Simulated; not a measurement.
ClGe2H5S, SMILES [Cl][GeH2][S][GeH3], energies of removing a hydrogen

Run with an electronic-structure code, Python API.

`clge2h5s.py`
```python
from dataclasses import dataclass

import dft


@dataclass
class Options:
    basis_set: str = "def2-SVP"
    xc: str = "PBE0"
    dispersion: str = "d4"


opts = Options()


def total_energy(molecule, charge=0, unpaired=0):
    calc = (
        molecule.calculation()
        .basis(gaussian=opts.basis_set)
        .functional(opts.xc, dispersion=opts.dispersion)
    )
    if charge:
        calc = calc.charge(charge)
    if unpaired:
        calc = calc.spin("collinear", total=unpaired)
    report = calc.run().report
    if report["published_state_doubts"]:
        print("  doubts:", report["published_state_doubts"])
    return report["free_energy_ev"]

def without(molecule, index):
    rest = dft.Crystal.molecule()
    for i, site in enumerate(molecule.cartesian_sites):
        if i != index:
            rest = rest.atom(site.symbol, site.position_ang)
    return rest

geometry_ang = [
    ("Cl", (-0.5078, 0.6974, -2.4682)),
    ("Ge", (0.6188, 1.2703, -0.7431)),
    ("S", (-0.6366, 1.0487, 1.0835)),
    ("Ge", (-0.5433, -1.1579, 0.9291)),
    ("H", (1.874, 0.3521, -0.6757)),
    ("H", (1.08, 2.7642, -0.8725)),
    ("H", (0.8656, -1.6975, 0.9528)),
    ("H", (-1.2697, -1.5724, -0.3962)),
    ("H", (-1.3924, -1.7513, 2.1731)),
]
clge2h5s = dft.Crystal.molecule()
for symbol, xyz in geometry_ang:
    clge2h5s = clge2h5s.atom(symbol, xyz)

whole = total_energy(clge2h5s, 0)
hydrogen = total_energy(dft.Crystal.molecule().atom("H", (0, 0, 0)), 0, 1)
print(f"E(molecule) = {whole:.5f} eV, E(H) = {hydrogen:.5f} eV")
for index in [5, 8]:
    radical = total_energy(without(clge2h5s, index), 0, 1)
    print(f"H{index}: homolysis {(radical + hydrogen - whole):.3f} eV")
```

Output of `python clge2h5s.py`:
```text
E(molecule) = -136434.53264 eV, E(H) = -13.61361 eV
H5: homolysis 3.589 eV
H8: homolysis 3.650 eV
```

Notes:
- Total energies depend on the basis set; only differences at equal settings carry meaning.
- The geometry is a force-field or estimated start, not a minimum of this method, and the basis set is short of its limit. All parts are taken at fixed geometry, without zero-point energy.
- Finished in 34 s on 1 thread of Arm Neoverse V1 (shared host), peak memory 0.54 GiB.

(Lines on the test bed's own set-up are left out of the output.)
